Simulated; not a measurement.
# Ca2S: one candidate structure

Where does Ca2S go from the start given, anti-rutile type (P4_2/mnm, No. 136)?

Method: DFT r2SCAN, scalar-relativistic, plane waves, PAW.

1 further run of the same task is left out (it didn't finish).

## 1. The starting structure

The structure is tetragonal, space group P4_2/mnm (No. 136). Conventional cell: a = 6.347 Å, b = 6.347 Å, c = 4.088 Å, α = 90.00°, β = 90.00°, γ = 90.00°. Ca (site symmetry m2m) has 3 S at 2.69 to 2.75 Å as nearest neighbours. Around S (site symmetry mmm) lie 6 Ca at 2.69 to 2.75 Å.

Structure file:

```cif
data_structure
_symmetry_space_group_name_H-M 'P4_2/mnm'
_symmetry_Int_Tables_number 136
_cell_length_a 6.3473
_cell_length_b 6.3473
_cell_length_c 4.0883
_cell_angle_alpha 90.000
_cell_angle_beta 90.000
_cell_angle_gamma 90.000
_cell_volume 164.71
loop_
_atom_site_label
_atom_site_type_symbol
_atom_site_symmetry_multiplicity
_atom_site_Wyckoff_symbol
_atom_site_fract_x
_atom_site_fract_y
_atom_site_fract_z
_atom_site_occupancy
Ca1 Ca 4 f 0.30600 0.30600 0.00000 1
S1 S 2 a 0.00000 0.00000 0.00000 1
```

## 2. A first look at the start

The input, input.yaml:

```yaml
crystal:
  lattice:
    - [6.3473116548, 0.0, 0.0]
    - [0.0, 6.3473116548, 0.0]
    - [0.0, 0.0, 4.0883097925]
  atoms:
    - { symbol: Ca, position: [0.306, 0.306, 0.0] }
    - { symbol: Ca, position: [0.194, 0.806, 0.5] }
    - { symbol: Ca, position: [0.694, 0.694, 0.0] }
    - { symbol: Ca, position: [0.806, 0.194, 0.5] }
    - { symbol: S, position: [0.0, 0.0, 0.0] }
    - { symbol: S, position: [0.5, 0.5, 0.5] }
basis:
  ecutwfc: 500
kpoints:
  mp_grid: { grid: [4, 4, 4] }
hamiltonian:
  xc: r2scan
scf:
  occupations: { method: gaussian, width: 0.1 }
  lower_state_search: "off"
output:
  forces: true
  stress: true
  eigenvalues: true
```

Started as:

```
> dft run input.yaml --threads 1 --pin off --max-ram 2560MiB --backend cpu --events-out ev --progress --plain --runs-dir out
```

Output, shortened:

```text
[...]
SCF converged after 8 iterations
Free energy (F): -9106.212341 eV
[...]
E sigma→0 (E₀):  -9106.204628 eV
Entropy (-TS):   -0.015425 eV (-2.571 meV/atom)
Fermi energy:    7.555530 eV
[...]
--- Forces (eV/Å), atoms counted from 1 ---
  atom   1  Ca    -0.56578040    -0.56578040     0.00000000
  atom   2  Ca     0.56578040    -0.56578040     0.00000000
  atom   3  Ca     0.56578040     0.56578040     0.00000000
  atom   4  Ca    -0.56578040     0.56578040     0.00000000
  atom   5  S      0.00000000     0.00000000     0.00000000
  atom   6  S      0.00000000     0.00000000     0.00000000
[...]
--- Stress (GPa, compression-positive) ---
        6.554640       0.000000       0.000000
        0.000000       6.554640       0.000000
        0.000000       0.000000       3.310665
  P = ⅓ Tr σ = 5.4733 GPa (54.733 kbar)
--- Band table (eV; the first three rows and the last of 18) ---
[...]
```

Run time: 15 s. Hardware: 1 thread of Arm Neoverse V1, shared host; peak memory 0.69 GiB.

Read-out: pressure 5.5 GPa, largest force 0.80 eV/Å, gap on this mesh none (metal). With stress or forces this large, a rough relaxation on a coarse mesh goes ahead of the careful one.

## 3. Rough relaxation on the coarse mesh

Edit input.yaml of step 2 so:

```diff
@@ -25 +25,6 @@
   eigenvalues: true
+relax:
+  adjacent_minimum: "off"
+  f_tol: 0.04
+  max_steps: 70
+  cell: { stress_tol: 0.4 }
```

Started as:

```
> dft run input.yaml --threads 1 --pin off --max-ram 2560MiB --backend cpu --events-out ev --progress --plain --runs-dir out
```

Output:

```text
Warning: RAYON_NUM_THREADS=1 ignored (pool sized by the plan → 1); use --threads N
Engine: dft, aarch64-unknown-linux-gnu
Pseudopotentials: kind: paw
Pseudopotential: Ca, paw, valence charge 10, recommended cutoff 500 eV (meta_gga), Ca.paw
Pseudopotential: S, paw, valence charge 6, recommended cutoff 500 eV (meta_gga), S.paw
Functional definition: r2SCAN
  parameter k0 = 0.174
  parameter k1 = 0.065
  parameter a1 = 4.9479
  exchange = r2scan_x(k0 = k0, k1 = k1, a1 = a1)
  correlation = r2scan_c
Crystal: 6 atoms, lattice volume = 164.711 Å³
Basis set: ecut = 500 eV, 4163 PW (Γ), exchange–correlation on 192×192×120 points (64 copies of the dense FFT grid, shifted against one another)
Bands: 32, of which v1, the nominal top of the filled ones, is band 26 counted from 1 (25 counted from 0)
Symmetry: 16 space group operations
Space group: P42/mnm (ITA 136), of the structure as read, at distance tolerance 5.5e-5 Å
k-points: 18 of 64
Non-local potential: Ca, projectors of the file, l = 0: 3, l = 1: 2, l = 2: 2
Non-local potential: S, projectors of the file, l = 0: 2, l = 1: 2, l = 2: 2
PAW form: soft (Blöchl's): semilocal exchange-correlation on the pseudo side does not see the compensation charge
PAW frozen core: Ca, regenerated for the run's functional (the file was generated under x = pbe(κ = 0.804, μ = 0.2195149727645171), c = pbe(β = 0.06672455060314922))
PAW frozen core: S, regenerated for the run's functional (the file was generated under x = pbe(κ = 0.804, μ = 0.2195149727645171), c = pbe(β = 0.06672455060314922))
PAW one-centre angular grid: Ca, 302 points (default); XC on 160 Gauss nodes
PAW one-centre angular grid: S, 302 points (default); XC on 160 Gauss nodes
Initial density: superposition of atomic densities (neutral atoms: chi_scale 0, normalization atom), corrected by the library's trained network
Initial wavefunctions: pseudopotential atomic-orbital guess
Functional: x = r2scan, c = r2scan; τ floored in thin density (d = 2e-4 eV/Å³)
SCF iter   1: F=-9106.175832 eV  HF=-9106.028840 eV  |F-HF|=1.47e-1  |Δ(HF+E_count)|=         —  Δρ=6.23e-3  dr2=1.10e-1  dr2_τ=2.78e-2  ethr=1.77e-3  ⟨swp⟩=9.7  Hψ=3056  notcnv=0
preconditioner: auto → Kerker (q_TF=auto, 2.251 Å⁻¹)  [metal: Δε(μ)=0.043 eV  Ē_g=5.280 eV  σ=0.100 eV  W_gap=0.23  n_scr=38 (ndim 8)  ℏωp=11.6 eV  f_vac=0.000  D(μ)=2.70/eV (n_scr^D=10)]
SCF iter   2: F=-9106.202314 eV  HF=-9106.219290 eV  |F-HF|=1.70e-2  |Δ(HF+E_count)|=   1.90e-1  Δρ=3.98e-3  dr2=5.32e-2  dr2_τ=3.98e-4  ethr=2.11e-4  ⟨swp⟩=3.0  Hψ=1344  notcnv=0  defer=10
SCF iter   3: F=-9106.210444 eV  HF=-9106.212404 eV  |F-HF|=1.96e-3  |Δ(HF+E_count)|=   6.89e-3  Δρ=1.21e-3  dr2=6.92e-3  dr2_τ=3.59e-4  ethr=1.02e-4  ⟨swp⟩=3.0  Hψ=1132  notcnv=0  defer=10
SCF iter   4: F=-9106.211860 eV  HF=-9106.212465 eV  |F-HF|=6.05e-4  |Δ(HF+E_count)|=   6.14e-5  Δρ=5.19e-4  dr2=1.43e-3  dr2_τ=2.06e-5  ethr=1.33e-5  ⟨swp⟩=2.0  Hψ=699  notcnv=0  defer=10
SCF iter   5: F=-9106.212178 eV  HF=-9106.212239 eV  |F-HF|=6.04e-5  |Δ(HF+E_count)|=   2.27e-4  Δρ=1.68e-4  dr2=1.08e-4  dr2_τ=3.38e-6  ethr=2.74e-6  ⟨swp⟩=2.0  Hψ=699  notcnv=0  defer=10
SCF iter   6: F=-9106.212222 eV  HF=-9106.212223 eV  |F-HF|=2.93e-7  |Δ(HF+E_count)|=   1.60e-5  Δρ=4.09e-5  dr2=4.26e-6  dr2_τ=1.61e-7  ethr=2.07e-7  ⟨swp⟩=2.0  Hψ=816  notcnv=0  defer=10
SCF iter   7: F=-9106.212341 eV  HF=-9106.212341 eV  |F-HF|=9.74e-8  |Δ(HF+E_count)|=   1.18e-4  Δρ=8.53e-6  dr2=1.32e-7  dr2_τ=1.35e-8  ethr=8.19e-9  ⟨swp⟩=3.0  Hψ=1084  notcnv=0  defer=10
SCF iter   8: F=-9106.212341 eV  HF=-9106.212341 eV  |F-HF|=1.66e-8  |Δ(HF+E_count)|=   1.10e-7  Δρ=2.55e-6  dr2=1.70e-8  dr2_τ=6.96e-10  ethr=1.92e-10  ⟨swp⟩=8.4  Hψ=2387  notcnv=0
SCF 1 converged in 8 iterations: F = -9106.212341 eV  dr2 = 1.70e-8
relax step   1: F+E_penalty+E_count = -9106.21234099 eV  Δ(F+E_penalty+E_count) = +0.000e0 eV  max|allowed force component| = 5.658e-1 eV/Å  Δτ_max = 0.0000 Å  P = +5.473 GPa  Ω = 164.711 Å³  (8 SCF iters, dr2 threshold 1.00e-7 eV, accepted)
Crystal: 6 atoms, lattice volume = 180.397 Å³
Basis set: ecut = 500 eV, 4559 PW (Γ), exchange–correlation on 192×192×120 points (64 copies of the dense FFT grid, shifted against one another)
Initial density: handed on by an earlier stage of this run
Initial wavefunctions: those handed on with the density
iter 1 solved again at ethr=2.65e-4 eV; its pass at ethr=3.10e-3 eV (dr2=1.38e-1 eV) is discarded
SCF iter   1: F=-9106.691606 eV  HF=-9105.772686 eV  |F-HF|=9.19e-1  |Δ(HF+E_count)|=         —  Δρ=8.95e-3  dr2=1.37e-1  dr2_τ=3.70e0  ethr=2.65e-4  ⟨swp⟩=1.1  Hψ=3913  notcnv=0
preconditioner: auto → Kerker (q_TF=auto, 2.217 Å⁻¹)  [metal: Δε(μ)=0.079 eV  Ē_g=5.021 eV  σ=0.100 eV  W_gap=0.41  n_scr=38 (ndim 8)  ℏωp=11.1 eV  f_vac=0.000  D(μ)=3.10/eV (n_scr^D=10)]
SCF iter   2: F=-9106.765943 eV  HF=-9106.782569 eV  |F-HF|=1.66e-2  |Δ(HF+E_count)|=    1.01e0  Δρ=4.29e-3  dr2=4.28e-2  dr2_τ=3.53e-3  ethr=2.63e-4  ⟨swp⟩=2.0  Hψ=1224  notcnv=0
SCF iter   3: F=-9106.776033 eV  HF=-9106.777964 eV  |F-HF|=1.93e-3  |Δ(HF+E_count)|=   4.61e-3  Δρ=1.65e-3  dr2=7.07e-3  dr2_τ=9.09e-4  ethr=8.22e-5  ⟨swp⟩=2.3  Hψ=1128  notcnv=0
SCF iter   4: F=-9106.777502 eV  HF=-9106.777795 eV  |F-HF|=2.93e-4  |Δ(HF+E_count)|=   1.69e-4  Δρ=8.23e-4  dr2=1.43e-3  dr2_τ=1.34e-4  ethr=1.36e-5  ⟨swp⟩=2.6  Hψ=931  notcnv=0
SCF iter   5: F=-9106.777876 eV  HF=-9106.777821 eV  |F-HF|=5.48e-5  |Δ(HF+E_count)|=   2.63e-5  Δρ=1.60e-4  dr2=5.79e-5  dr2_τ=9.60e-7  ethr=2.75e-6  ⟨swp⟩=3.0  Hψ=1152  notcnv=0
SCF iter   6: F=-9106.778011 eV  HF=-9106.778005 eV  |F-HF|=5.95e-6  |Δ(HF+E_count)|=   1.84e-4  Δρ=6.10e-5  dr2=1.18e-5  dr2_τ=2.59e-7  ethr=1.11e-7  ⟨swp⟩=2.6  Hψ=980  notcnv=0
SCF iter   7: F=-9106.778014 eV  HF=-9106.778013 eV  |F-HF|=4.19e-7  |Δ(HF+E_count)|=   7.91e-6  Δρ=2.19e-5  dr2=1.79e-6  dr2_τ=4.14e-8  ethr=2.27e-8  ⟨swp⟩=3.0  Hψ=1066  notcnv=0
SCF iter   8: F=-9106.778014 eV  HF=-9106.778014 eV  |F-HF|=4.77e-8  |Δ(HF+E_count)|=   6.30e-7  Δρ=1.16e-5  dr2=1.91e-7  dr2_τ=2.82e-8  ethr=1.15e-9  ⟨swp⟩=7.3  Hψ=2651  notcnv=0
SCF 2 converged in 8 iterations: F = -9106.778014 eV  dr2 = 1.91e-7
relax step   2: F+E_penalty+E_count = -9106.77801388 eV  Δ(F+E_penalty+E_count) = -5.657e-1 eV  max|allowed force component| = 1.126e-2 eV/Å  Δτ_max = 0.1256 Å  P = +0.606 GPa  Ω = 180.397 Å³  energy of the carried Pulay correction = -1.779e-3 eV  (8 SCF iters, dr2 threshold 6.00e-7 eV, accepted)
Crystal: 6 atoms, lattice volume = 181.625 Å³
Basis set: ecut = 500 eV, 4615 PW (Γ), exchange–correlation on 192×192×120 points (64 copies of the dense FFT grid, shifted against one another)
iter 1 solved again at ethr=5.71e-6 eV; its pass at ethr=3.10e-3 eV (dr2=2.97e-3 eV) is discarded
SCF iter   1: F=-9106.803754 eV  HF=-9106.737077 eV  |F-HF|=6.67e-2  |Δ(HF+E_count)|=         —  Δρ=1.68e-3  dr2=3.23e-3  dr2_τ=1.04e-1  ethr=5.71e-6  ⟨swp⟩=2.2  Hψ=3815  notcnv=0
preconditioner: auto → Kerker (q_TF=auto, 2.215 Å⁻¹)  [metal: Δε(μ)=0.014 eV  Ē_g=5.019 eV  σ=0.100 eV  W_gap=0.08  n_scr=38 (ndim 8)  ℏωp=11.0 eV  f_vac=0.000  D(μ)=3.72/eV (n_scr^D=22)]
SCF iter   2: F=-9106.806681 eV  HF=-9106.806652 eV  |F-HF|=2.89e-5  |Δ(HF+E_count)|=   6.96e-2  Δρ=8.58e-4  dr2=1.04e-3  dr2_τ=1.29e-4  ethr=5.71e-6  ⟨swp⟩=2.0  Hψ=1224  notcnv=0
SCF iter   3: F=-9106.806828 eV  HF=-9106.806630 eV  |F-HF|=1.98e-4  |Δ(HF+E_count)|=   2.22e-5  Δρ=2.92e-4  dr2=8.72e-5  dr2_τ=3.45e-5  ethr=1.99e-6  ⟨swp⟩=2.0  Hψ=1033  notcnv=0
SCF iter   4: F=-9106.806977 eV  HF=-9106.806934 eV  |F-HF|=4.27e-5  |Δ(HF+E_count)|=   3.04e-4  Δρ=1.55e-4  dr2=3.08e-5  dr2_τ=7.76e-6  ethr=1.68e-7  ⟨swp⟩=2.7  Hψ=1036  notcnv=0
SCF iter   5: F=-9106.806987 eV  HF=-9106.806987 eV  |F-HF|=6.64e-8  |Δ(HF+E_count)|=   5.24e-5  Δρ=2.91e-5  dr2=3.20e-6  dr2_τ=8.80e-8  ethr=5.92e-8  ⟨swp⟩=2.0  Hψ=1048  notcnv=0
SCF iter   6: F=-9106.806987 eV  HF=-9106.806987 eV  |F-HF|=1.91e-7  |Δ(HF+E_count)|=   4.95e-7  Δρ=1.44e-5  dr2=2.49e-7  dr2_τ=6.79e-8  ethr=1.15e-9  ⟨swp⟩=7.6  Hψ=2682  notcnv=0
SCF 3 converged in 6 iterations: F = -9106.806987 eV  dr2 = 2.49e-7
relax step   3: F+E_penalty+E_count = -9106.80698740 eV  Δ(F+E_penalty+E_count) = -2.897e-2 eV  max|allowed force component| = 4.790e-2 eV/Å  Δτ_max = 0.0189 Å  P = +0.229 GPa  Ω = 181.625 Å³  energy of the carried Pulay correction = -1.911e-3 eV  (6 SCF iters, dr2 threshold 6.00e-7 eV, accepted)
Crystal: 6 atoms, lattice volume = 182.625 Å³
Basis set: ecut = 500 eV, 4663 PW (Γ), exchange–correlation on 192×192×120 points (64 copies of the dense FFT grid, shifted against one another)
iter 1 solved again at ethr=7.17e-7 eV; its pass at ethr=3.10e-3 eV (dr2=3.73e-4 eV) is discarded
SCF iter   1: F=-9106.809117 eV  HF=-9106.800553 eV  |F-HF|=8.56e-3  |Δ(HF+E_count)|=         —  Δρ=5.64e-4  dr2=5.10e-4  dr2_τ=1.51e-2  ethr=7.17e-7  ⟨swp⟩=3.1  Hψ=3536  notcnv=0
preconditioner: auto → Kerker (q_TF=auto, 2.213 Å⁻¹)  [metal: Δε(μ)=0.027 eV  Ē_g=5.008 eV  σ=0.100 eV  W_gap=0.15  n_scr=38 (ndim 8)  ℏωp=11.0 eV  f_vac=0.000  D(μ)=3.59/eV (n_scr^D=22)]
SCF iter   2: F=-9106.809469 eV  HF=-9106.809578 eV  |F-HF|=1.09e-4  |Δ(HF+E_count)|=   9.02e-3  Δρ=3.06e-4  dr2=2.42e-4  dr2_τ=7.87e-6  ethr=7.17e-7  ⟨swp⟩=2.0  Hψ=1133  notcnv=0
SCF iter   3: F=-9106.809523 eV  HF=-9106.809506 eV  |F-HF|=1.67e-5  |Δ(HF+E_count)|=   7.15e-5  Δρ=1.34e-4  dr2=2.43e-5  dr2_τ=7.26e-6  ethr=4.65e-7  ⟨swp⟩=2.0  Hψ=1047  notcnv=0
SCF iter   4: F=-9106.809643 eV  HF=-9106.809640 eV  |F-HF|=3.12e-6  |Δ(HF+E_count)|=   1.34e-4  Δρ=7.05e-5  dr2=8.11e-6  dr2_τ=1.31e-6  ethr=4.68e-8  ⟨swp⟩=2.4  Hψ=979  notcnv=0
SCF iter   5: F=-9106.809645 eV  HF=-9106.809645 eV  |F-HF|=8.82e-8  |Δ(HF+E_count)|=   4.26e-6  Δρ=1.85e-5  dr2=8.70e-7  dr2_τ=8.59e-8  ethr=1.56e-8  ⟨swp⟩=2.0  Hψ=978  notcnv=0
SCF iter   6: F=-9106.809645 eV  HF=-9106.809645 eV  |F-HF|=2.89e-8  |Δ(HF+E_count)|=   2.62e-7  Δρ=9.17e-6  dr2=1.37e-7  dr2_τ=2.23e-8  ethr=2.76e-10  ⟨swp⟩=3.6  Hψ=2361  notcnv=0
SCF 4 converged in 6 iterations: F = -9106.809645 eV  dr2 = 1.37e-7
relax step   4: F+E_penalty+E_count = -9106.80964480 eV  Δ(F+E_penalty+E_count) = -2.657e-3 eV  max|allowed force component| = 1.900e-2 eV/Å  Δτ_max = 0.0080 Å  P = +0.020 GPa  Ω = 182.625 Å³  energy of the carried Pulay correction = -2.019e-3 eV  (6 SCF iters, dr2 threshold 1.43e-7 eV, accepted)
Basis set: ecut = 500 eV, 4663 PW (Γ), exchange–correlation on 200×200×120 points (64 copies of the dense FFT grid, shifted against one another)
Initial wavefunctions: pseudopotential atomic-orbital guess (no wavefunctions were taken with the density)
iter 1 solved again at ethr=1.99e-7 eV; its pass at ethr=3.10e-3 eV (dr2=1.04e-4 eV) is discarded
SCF iter   1: F=-9106.812423 eV  HF=-9106.812407 eV  |F-HF|=1.63e-5  |Δ(HF+E_count)|=         —  Δρ=1.75e-4  dr2=4.48e-6  dr2_τ=2.03e-5  ethr=1.99e-7  ⟨swp⟩=4.1  Hψ=5117  notcnv=0
preconditioner: auto → Kerker (q_TF=auto, 2.213 Å⁻¹)  [metal: Δε(μ)=0.029 eV  Ē_g=5.005 eV  σ=0.100 eV  W_gap=0.16  n_scr=38 (ndim 8)  ℏωp=11.0 eV  f_vac=0.000  D(μ)=3.58/eV (n_scr^D=22)]
SCF iter   2: F=-9106.812116 eV  HF=-9106.812112 eV  |F-HF|=3.56e-6  |Δ(HF+E_count)|=   2.95e-4  Δρ=9.20e-5  dr2=1.27e-6  dr2_τ=1.90e-6  ethr=8.62e-9  ⟨swp⟩=2.9  Hψ=1037  notcnv=0
SCF iter   3: F=-9106.812116 eV  HF=-9106.812116 eV  |F-HF|=5.69e-9  |Δ(HF+E_count)|=   3.70e-6  Δρ=2.11e-6  dr2=1.39e-8  dr2_τ=2.74e-9  ethr=2.44e-9  ⟨swp⟩=2.2  Hψ=917  notcnv=0
SCF iter   4: F=-9106.812116 eV  HF=-9106.812116 eV  |F-HF|=1.43e-9  |Δ(HF+E_count)|=   1.19e-8  Δρ=9.51e-7  dr2=5.31e-9  dr2_τ=1.09e-10  ethr=7.38e-12  ⟨swp⟩=7.2  Hψ=2401  notcnv=0
SCF iter   5: F=-9106.812116 eV  HF=-9106.812116 eV  |F-HF|=3.75e-10  |Δ(HF+E_count)|=  8.60e-10  Δρ=3.59e-7  dr2=1.84e-10  dr2_τ=6.49e-11  ethr=7.38e-12  ⟨swp⟩=4.0  Hψ=1745  notcnv=0
SCF 5 converged in 5 iterations: F = -9106.812116 eV  dr2 = 1.84e-10
relax step   5: F+E_penalty+E_count = -9106.81211605 eV  Δ(F+E_penalty+E_count) = -2.471e-3 eV  max|allowed force component| = 1.886e-2 eV/Å  Δτ_max = 0.0000 Å  P = +0.024 GPa  Ω = 182.625 Å³  stress off target by 5.43e-2 GPa  SCF on the basis re-selected at this cell (its energy is not comparable with the rows above)  (5 SCF iters)
basis re-selected at this cell: Δ(F+E_penalty+E_count) = -2.471e-3 eV, ΔP = +0.004 GPa vs the last step (what re-selecting the basis moved, of the pressure what is left beyond the Pulay correction that the steps carried, after the strain that the cell walked since its last selection, with what the two solves' SCF thresholds leave and, on support functions, any second-order correction that the steps lacked; it is no measure of the basis error at this ecutwfc). The dense FFT grid was sized anew with the basis: this SCF ran on 50×50×30 points, the steps before it on 48×48×30, so part of this shift can come from that change (see relax.cell in the input reference). This SCF's stress stands 5.43e-2 GPa from its target on what of the cell is left free (relax.cell.stress_tol is 4.00e-1 GPa) and its largest allowed force component is 1.89e-2 eV/Å (relax.f_tol is 4.00e-2 eV/Å): within both
SCF converged after 5 iterations
Free energy (F): -9106.812116 eV
Harris-Foulkes:  -9106.812116 eV  (|F-HF|=3.75e-10)
Internal energy: -9106.794228 eV  (E = F + TS)
E sigma→0 (E₀):  -9106.803172 eV
Entropy (-TS):   -0.017888 eV (-2.981 meV/atom)
Fermi energy:    6.699400 eV
--- Per-component energies (eV) ---
  E_band       = -693.732058
  E_kinetic    = 1324.270400
  E_local      = -3580.219216  (includes V_loc(G=0)·N_el)
  E_nonlocal   = 308.466813
  E_hartree    = 1208.280900
  E_xc         = -729.792166
  E_vxc        = -963.194736  (∫ρ·V_xc dr)
  E_paw        = -4674.016946  (= ΣΔE_a)
  E_vpaw       = -254.966996  (= ΣTr[D̂ρ^β])
  E_aug_tail   = -0.000014  (compensation charges beyond the density's cutoff)
  E_vtau       = 55.350259  (kinetic-family band-sum trace: ∫τ·v_τ [+ j·A + Jᵃ·Aᵃ] dr)
  E_ewald      = -2962.681804
  E_core_change = -1.102195  (= ΣΔE_core)
  E_smearing   = -0.017888  (= −TS)
  E_closure    = 0.000000  (closes the sum)
  Σ components = -9106.812116   (vs F -9106.812116, Δ=0.00e0)
--- Forces (eV/Å), atoms counted from 1 ---
  atom   1  Ca     0.01886342     0.01886342     0.00000000
  atom   2  Ca    -0.01886342     0.01886342     0.00000000
  atom   3  Ca    -0.01886342    -0.01886342     0.00000000
  atom   4  Ca     0.01886342    -0.01886342     0.00000000
  atom   5  S     -0.00000000    -0.00000000     0.00000000
  atom   6  S     -0.00000000     0.00000000     0.00000000
  max |Σ_I F_I| component: 1.39e-17 eV/Å
--- Stress (GPa, compression-positive) ---
        0.054278       0.000000       0.000000
        0.000000       0.054278       0.000000
        0.000000       0.000000      -0.036288
  P = ⅓ Tr σ = 0.0241 GPa (0.241 kbar)
--- Band table (eV; the first three rows and the last of 18) ---
  k-point 0: bands = ["-37.1061", "-37.0954", "-37.0954", "-37.0894", "-17.3621", "-17.2717", "-17.2604", "-17.2553", "-17.2553", "-17.2390", "-17.2390", "-17.2203", "-17.1826", "-17.1658", "-17.1658", "-17.1607", "-7.9066", "-7.5079", "1.3700", "1.3700", "2.2150", "2.2150", "2.4936", "2.9655", "4.3087", "5.9930", "6.6478", "8.4034", "8.4034", "8.5070", "8.6725", "9.0268"]
  k-point 1: bands = ["-37.1017", "-37.0936", "-37.0936", "-37.0900", "-17.3435", "-17.2864", "-17.2740", "-17.2740", "-17.2702", "-17.2427", "-17.2382", "-17.2382", "-17.1972", "-17.1747", "-17.1747", "-17.1721", "-7.7572", "-7.4791", "1.6725", "1.6725", "1.7105", "2.0818", "2.2326", "2.2326", "5.1112", "6.2005", "7.2923", "7.4035", "7.4035", "8.0403", "9.1676", "9.5669"]
  k-point 2: bands = ["-37.0939", "-37.0939", "-37.0917", "-37.0917", "-17.3348", "-17.3348", "-17.3085", "-17.3085", "-17.2437", "-17.2437", "-17.2043", "-17.2043", "-17.2043", "-17.2043", "-17.2007", "-17.2007", "-7.5262", "-7.5262", "1.2738", "1.2738", "2.1148", "2.1148", "2.1292", "2.1292", "6.6792", "6.6792", "6.8933", "6.8933", "6.9362", "6.9362", "9.2067", "9.2067"]
  k-point 17: bands = ["-37.0937", "-37.0937", "-37.0919", "-37.0919", "-17.3631", "-17.3631", "-17.3255", "-17.3255", "-17.2142", "-17.2142", "-17.2039", "-17.2039", "-17.1977", "-17.1977", "-17.1906", "-17.1906", "-7.5272", "-7.5272", "1.3067", "1.3067", "2.0458", "2.0458", "2.0815", "2.0815", "6.6252", "6.6252", "6.8719", "6.8719", "7.8047", "7.8047", "8.6394", "8.6394"]
--- Relaxed structure (4 steps of the walk, 4 accepted, 1 SCFs on fresh bases) ---
  F+E_penalty+E_count = -9106.81211605 eV   max|allowed force component| = 1.886e-2 eV/Å   (the final SCF, on the basis selected at the relaxed cell)
  cell:  # Å, volume = 182.6254 Å³
    - [6.763983088838477, -8.920362134593546e-34, 0.0]
    - [-8.920362134593546e-34, 6.763983088838477, 0.0]
    - [0.0, 0.0, 3.9916829997877583]
  atoms:
    - { symbol: Ca, position: [0.2907967491276004, 0.2907967491276004, 0.0] }
    - { symbol: Ca, position: [0.2092032508723996, 0.7907967491276005, 0.5] }
    - { symbol: Ca, position: [0.7092032508723995, 0.7092032508723995, 0.0] }
    - { symbol: Ca, position: [0.7907967491276005, 0.2092032508723996, 0.5] }
    - { symbol: S, position: [2.2775042021989776e-20, -3.1885058830785357e-19, 0.0] }
    - { symbol: S, position: [0.5, 0.5, 0.5] }
```

Run time: 81 s. Hardware: 1 thread of Arm Neoverse V1, shared host; peak memory 0.75 GiB.

Step by step:

```csv
step,E - E(step 1) (eV/cell),largest force component (eV/Å),pressure (GPa),volume (Å³)
1,0.0000,0.5658,5.47,164.71
2,-0.5657,0.0113,0.61,180.40
3,-0.5946,0.0479,0.23,181.63
4,-0.5973,0.0190,0.02,182.63
5,-0.5998,0.0189,0.02,182.63
```

Step 1 is the start. Step 5 repeats the geometry before it on a plane-wave basis chosen anew for that cell, so its energy need not be comparable with the rows above.

|  | before | after | change |
| --- | --- | --- | --- |
| a (Å) | 6.347 | 6.764 | +6.6 % |
| b (Å) | 6.347 | 6.764 | +6.6 % |
| c (Å) | 4.088 | 3.992 | -2.4 % |
| volume (Å³/atom) | 27.45 | 30.44 | +10.9 % |
| shortest distance (Å) | 2.685 | 2.782 | +3.6 % |
| space group (0.01 Å) | P4_2/mnm | P4_2/mnm | same |

The run keeps the 16 symmetry operations of the start, so it could not have lowered the symmetry.

(Part 1 of 2 ends here.)
